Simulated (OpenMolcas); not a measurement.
# CH6FNSn (SMILES [CH3][SnH]([NH2])[F]), step by step, part 2 of 3

OpenMolcas 26.06.

## (5) The energy along one coordinate at SC-NEVPT2(2,2)/ANO-RCC-VDZP (DKH2, RICD fitting, pt2 variant SC-NEVPT2) (run 4)

File step4.input:

```
>>> COPY $CurrDir/step2.RasOrb $Project.RasOrb
>>> ForEach K in (1, 2, 3, 4, 5, 6, 7, 8, 9)

&gateway
  coord
  $CurrDir/point$K.xyz
  basis
  ANO-RCC-VDZP
  group
  NoSym
  ricd

&seward

&rasscf
  fileorb
  $Project.RasOrb
  spin
  1
  nactel
  2 0 0
  inactive
  38
  ras2
  2
  orblisting
  Nothing
  orbappear
  Compact

&caspt2
  sc-nevpt2
  frozen
  21
>>> EndDo
```

Command:

```sh
export MOLCAS_MEM=1860
pymolcas step4.input > step4.log
```

Log:

```text
--- Start Module: gateway ---

                                              &GATEWAY

                       available to each process: 1.9 GB of memory, 1 thread

++    Symmetry information:
      ---------------------

                    Character Table for C1

                             E
                    a        1  x, y, xy, Rz, z, xz, Ry, yz, Rx, I
--

++    Basis set information:
      ----------------------

      Basis set label: C.ANO-RCC...3S2P1D.

      Electronic valence basis set:
      ------------------
      Associated Effective Charge   6.000000 au
      Associated Actual Charge      6.000000 au
      Nuclear Model: Point charge

      Shell  nPrim  nBasis  Cartesian Spherical Contaminant
         s      14       3        X
         p       9       2        X
         d       4       1                 X

      Basis set label: SN.ANO-RCC...6S5P3D1F.

      Electronic valence basis set:
      ------------------
      Associated Effective Charge  50.000000 au
      Associated Actual Charge     50.000000 au
      Nuclear Model: Point charge

      Shell  nPrim  nBasis  Cartesian Spherical Contaminant
         s      22       6        X
         p      19       5        X
         d      13       3                 X
         f       5       1                 X

      Basis set label: N.ANO-RCC...3S2P1D.

      Electronic valence basis set:
      ------------------
      Associated Effective Charge   7.000000 au
      Associated Actual Charge      7.000000 au
      Nuclear Model: Point charge

      Shell  nPrim  nBasis  Cartesian Spherical Contaminant
         s      14       3        X
         p       9       2        X
         d       4       1                 X

      Basis set label: F.ANO-RCC...3S2P1D.

      Electronic valence basis set:
      ------------------
      Associated Effective Charge   9.000000 au
      Associated Actual Charge      9.000000 au
      Nuclear Model: Point charge

      Shell  nPrim  nBasis  Cartesian Spherical Contaminant
         s      14       3        X
         p       9       2        X
         d       4       1                 X

      Basis set label: H.ANO-RCC...2S1P.

      Electronic valence basis set:
      ------------------
      Associated Effective Charge   1.000000 au
      Associated Actual Charge      1.000000 au
      Nuclear Model: Point charge

      Shell  nPrim  nBasis  Cartesian Spherical Contaminant
         s       8       2        X
         p       4       1        X
--

++    Molecular structure info:
      -------------------------

                    ************************************************
                    **** Cartesian Coordinates / bohr, angstrom ****
                    ************************************************

     Center  Label                x              y              z                     x              y              z
        1      C1              -1.853336       2.260817       0.266408             -0.980743       1.196373       0.140977
        2      SN2              0.056611      -0.783531      -1.506911              0.029957      -0.414627      -0.797423
        3      N3               2.956962      -2.032829       0.569142              1.564757      -1.075727       0.301177
[... 6 lines of this table left out ...]
       10      H10              4.580993      -2.461419      -0.329423              2.424157      -1.302527      -0.174323

                    ***************************************
                    *    InterNuclear Distances / bohr    *
                    ***************************************

               1 C1            2 SN2           3 N3            4 F4            5 H5            6 H6
    1 C1       0.000000
    2 SN2      4.007570        0.000000
    3 N3       6.454922        3.779257        0.000000
    4 F4       6.019063        3.649564        5.894171        0.000000
[... 5 lines of this table left out ...]
   10 H10      8.003444        4.967074        1.904884        7.134452        8.382065        8.372334

               7 H7            8 H8            9 H9           10 H10
    7 H7       0.000000
    8 H8       6.578699        0.000000
    9 H9       8.416333        7.017065        0.000000
   10 H10      9.662699        5.801753        3.124234        0.000000

                    *******************************************
                    *    InterNuclear Distances / angstrom    *
                    *******************************************

               1 C1            2 SN2           3 N3            4 F4            5 H5            6 H6
    1 C1       0.000000
    2 SN2      2.120715        0.000000
    3 N3       3.415798        1.999897        0.000000
    4 F4       3.185151        1.931266        3.119061        0.000000
[... 5 lines of this table left out ...]
   10 H10      4.235240        2.628462        1.008021        3.775389        4.435598        4.430448

               7 H7            8 H8            9 H9           10 H10
    7 H7       0.000000
    8 H8       3.481297        0.000000
    9 H9       4.453732        3.713271        0.000000
   10 H10      5.113280        3.070156        1.653274        0.000000

                    **************************************
                    *    Valence Bond Angles / degree    *
                    **************************************
                          Atom centers                 Phi
                      5 H5       1 C1       6 H6       109.41
                      5 H5       1 C1       7 H7       109.03
                      6 H6       1 C1       7 H7       109.46
                      9 H9       3 N3      10 H10      110.16
--

[... 133 lines left out ...]
                                         RASSCF iterations: Energy and convergence statistics
[... 23 lines left out ...]
      conf/sym  11     Coeff  Weight
[... 24 lines left out ...]
      Final state energy(ies):
[... 108 lines left out ...]
      Spin density orbitals for root   1 are written to the SPDORB.1 file
[... 93 lines left out ...]
      Reference energy:       -6367.9351187072
[... 16 lines left out ...]
      Total energy:           -6368.8795039059
[... 314 lines left out ...]
      Convergence after  8 iterations
[... 16 lines left out ...]
      Natural orbitals and occupation numbers for root  1
[... 23 lines left out ...]
::    RASSCF root number  1 Total energy:  -6367.94660751
[... 117 lines left out ...]
 ###    WARNING: User changed nr of frozen orbitals.                         ###
[... 84 lines left out ...]
      Total energy:           -6368.8891932331
[... 15 lines left out ...]
      Reference weight:           0.80177
[... 320 lines left out ...]
      Note: transformation to natural orbitals
[... 12 lines left out ...]
      *                                                    Final results                                                     *
[... 20 lines left out ...]
      Von Neumann Entropy (Root   1) =  0.13509
[... 162 lines left out ...]
      Imaginary shift                            0.00
[... 40 lines left out ...]
      Reference weight:           0.80137
[... 27 lines left out ...]
::    SC-NEVPT2 Root  1     Total energy:  -6368.88297978
[... 309 lines left out ...]
      printout of CI-coefficients larger than  0.05 for root  1
[... 12 lines left out ...]
++    Final optimization conditions:
[... 46 lines left out ...]
      Dipole Moment (debye):
[... 151 lines left out ...]
 Compute H0 matrices for state    1
[... 29 lines left out ...]
  FINAL SC-NEVPT2 RESULT:
[... 239 lines left out ...]
      Nuclear repulsion energy =  410.24678606
[... 91 lines left out ...]
      energy=   -6367.890711
[... 15 lines left out ...]
      RASSCF energy for state  1                  -6367.89071092
[... 117 lines left out ...]
      Natural orbitals for root   1 are written to the RASORB.1 file
[... 92 lines left out ...]
  FINAL PC-NEVPT2 RESULT:
[... 15 lines left out ...]
      Reference energy:       -6367.8907109168
[... 306 lines left out ...]
                                         RASSCF iterations: Energy and convergence statistics
[... 23 lines left out ...]
      conf/sym  11     Coeff  Weight
[... 24 lines left out ...]
      Final state energy(ies):
[... 107 lines left out ...]
      Spin density orbitals for root   1 are written to the SPDORB.1 file
[... 93 lines left out ...]
      Reference energy:       -6367.8602539810
[... 16 lines left out ...]
      Total energy:           -6368.7994529325
[... 314 lines left out ...]
      Convergence after 10 iterations
[... 16 lines left out ...]
      Natural orbitals and occupation numbers for root  1
[... 23 lines left out ...]
::    RASSCF root number  1 Total energy:  -6367.84084917
[... 116 lines left out ...]
 ###    WARNING: User changed nr of frozen orbitals.                         ###
[... 84 lines left out ...]
      Total energy:           -6368.7802968556
[... 15 lines left out ...]
      Reference weight:           0.79868
[... 320 lines left out ...]
      Note: transformation to natural orbitals
[... 12 lines left out ...]
      *                                                    Final results                                                     *
[... 20 lines left out ...]
      Von Neumann Entropy (Root   1) =  0.96325
[... 161 lines left out ...]
      Imaginary shift                            0.00
[... 40 lines left out ...]
      Reference weight:           0.79860
[... 27 lines left out ...]
::    SC-NEVPT2 Root  1     Total energy:  -6368.77216091
[... 309 lines left out ...]
      printout of CI-coefficients larger than  0.05 for root  1
[... 12 lines left out ...]
++    Final optimization conditions:
[... 46 lines left out ...]
      Dipole Moment (debye):
[... 55 lines left out ...]
      NBO located      1.000 non-bonded electrons on atom SN2
      NBO located      1.000 non-bonded electrons on atom SN2
      NBO located      1.000 non-bonded electrons on atom SN2
      NBO located      1.000 non-bonded electrons on atom SN2
      NBO located      1.000 non-bonded electrons on atom SN2
      NBO located      1.000 non-bonded electrons on atom SN2
      NBO located      1.000 non-bonded electrons on atom SN2
      NBO located      1.004 non-bonded electrons on atom N3
      NBO located      0.991 non-bonded electrons on atom N3
      NBO located      1.014 non-bonded electrons on atom F4
      NBO located      1.000 non-bonded electrons on atom F4
      NBO located      0.997 non-bonded electrons on atom F4
      The remaining   11.556 electrons are to be considered as diffuse
--

--

      Average orbitals are written to the RASORB file
      Natural orbitals for root   1 are written to the RASORB.1 file
      Spin density orbitals for root   1 are written to the SPDORB.1 file

--- Stop Module: rasscf /rc=_RC_ALL_IS_WELL_ ---
--- Module rasscf spent 10 seconds ---

--- Start Module: caspt2 ---

                                              &CASPT2

                       available to each process: 1.9 GB of memory, 1 thread

 ###############################################################################
 ###    WARNING: User changed nr of frozen orbitals.                         ###
 ###############################################################################

++    Wave function specifications:
      -----------------------------

      Number of closed shell electrons          34
      Number of electrons in active shells       2
      Max number of holes in RAS1 space          0
      Max number of electrons in RAS3 space      0
      Number of inactive orbitals               17
      Number of active orbitals                  2
      Number of secondary orbitals              75
      Spin quantum number                      0.0
      State symmetry                             1
      Number of CSFs                             3
      Number of CASSCF root(s) available         1
      NEVPT2 state passed to geometry opt.       1
      A file JOBMIX will be created
      This is a CASSCF or RASSCF reference function
--

++    Orbital specifications:
      -----------------------

      Symmetry species                           1
                                                 a
      Frozen orbitals                           21
      Inactive orbitals                         17
      Active orbitals                            2
      Secondary orbitals                        75
      Deleted orbitals                           0
      Number of basis functions                115
--

++    NEVPT2 specifications:
      ----------------------

      Type of calculation                        SS-NEVPT2
      Internal contraction for energies          partially and strongly contracted
                                                 (PC-NEVPT2 and SC-NEVPT2)
      Denominator threshold for SC-NEVPT2        1.00E-09
      Fock operator                              state-specific
      0th-order Hamiltonian                      DYALL
      IPEA shift                                 0.00
      Real shift                                 0.00
      Imaginary shift                            0.00
      The input orbitals will be transformed to quasi-canonical
--

--------------------------------------------------------------------------------
 Estimated memory requirements:
  POLY3 :                   250070
  RHS:                     1157444
  SIGMA :                  1122100
  PRPCTL:                        0
 Available workspace:    232482688

++ NEVPT2 computation for group   1

********************************************************************************
 Multi-State initialization phase begins for group   1
--------------------------------------------------------------------------------
********************************************************************************
 Compute H0 matrices for state    1
--------------------------------------------------------------------------------
--------------------------------------------------------------------------------
 H0 matrices have been computed.

********************************************************************************
  NEVPT2 EQUATION SOLUTION
--------------------------------------------------------------------------------

  Total nr of NEVPT2 parameters:
   Before reduction:     1070906
   After  reduction:     1056337

 Variance of |WF0>:       4.3738397065
-----------------------------------------------------------------------------------------------------------------------------

  FINAL PC-NEVPT2 RESULT:

      Reference energy:       -6367.8311104976
      E2 (Non-variational):      -0.9389188742
      E2 (Variational):          -0.9389188742
      Total energy:           -6368.7700293718
      Residual norm:              0.0000000000
      Reference weight:           0.79864

      Contributions to the PC-NEVPT2 correlation energy
      Active & Virtual Only:         -0.0000198944
      One Inactive Excited:          -0.0383129531
      Two Inactive Excited:          -0.9005860267

  FINAL SC-NEVPT2 RESULT:

      Reference energy:       -6367.8311104976
      E2 (Non-variational):      -0.9389171467
      E2 (Variational):          -0.9389171467
      Total energy:           -6368.7700276443
      Residual norm:              0.0000000000
      Reference weight:           0.79864

      Contributions to the SC-NEVPT2 correlation energy
      Active & Virtual only:         -0.0000199478
      One Inactive Excited:          -0.0383111991
      Two Inactive Excited:          -0.9005859998

   (Skip denominator check etc. with SC-NEVPT2 wavefunction)

   (Skipping property calculation,
    use PROP keyword to activate)
--

  Total SC-NEVPT2 energies:
::    SC-NEVPT2 Root  1     Total energy:  -6368.77002764

  A NEW JOBIPH FILE NAMED 'JOBMIX' IS PREPARED.
********************************************************************************
--- Stop Module: caspt2 /rc=_RC_ALL_IS_WELL_ ---
--- Module caspt2 spent 2 seconds ---

>>> END FOREACH

.##################.
.# Happy landing! #.
.##################.

    Timing: Wall=336.97 User=319.50 System=17.24
```

Run time: 5.6 min. Hardware: 1 thread of Intel Xeon Platinum 8259CL at 2.50GHz (Skylake/Cascade Lake), shared host; peak memory 0.37 GiB.

The scan, from its lowest point:

```
H8–Sn2 (Å)  energy (kJ/mol)
     1.534             25.4
     1.704              0.0
     1.875             16.2
     2.130             72.1
     2.471            155.7
     2.897            235.5
     3.409            285.9
     4.090            307.2
     5.113            312.8
```

(Continued in part 3 of 3.)
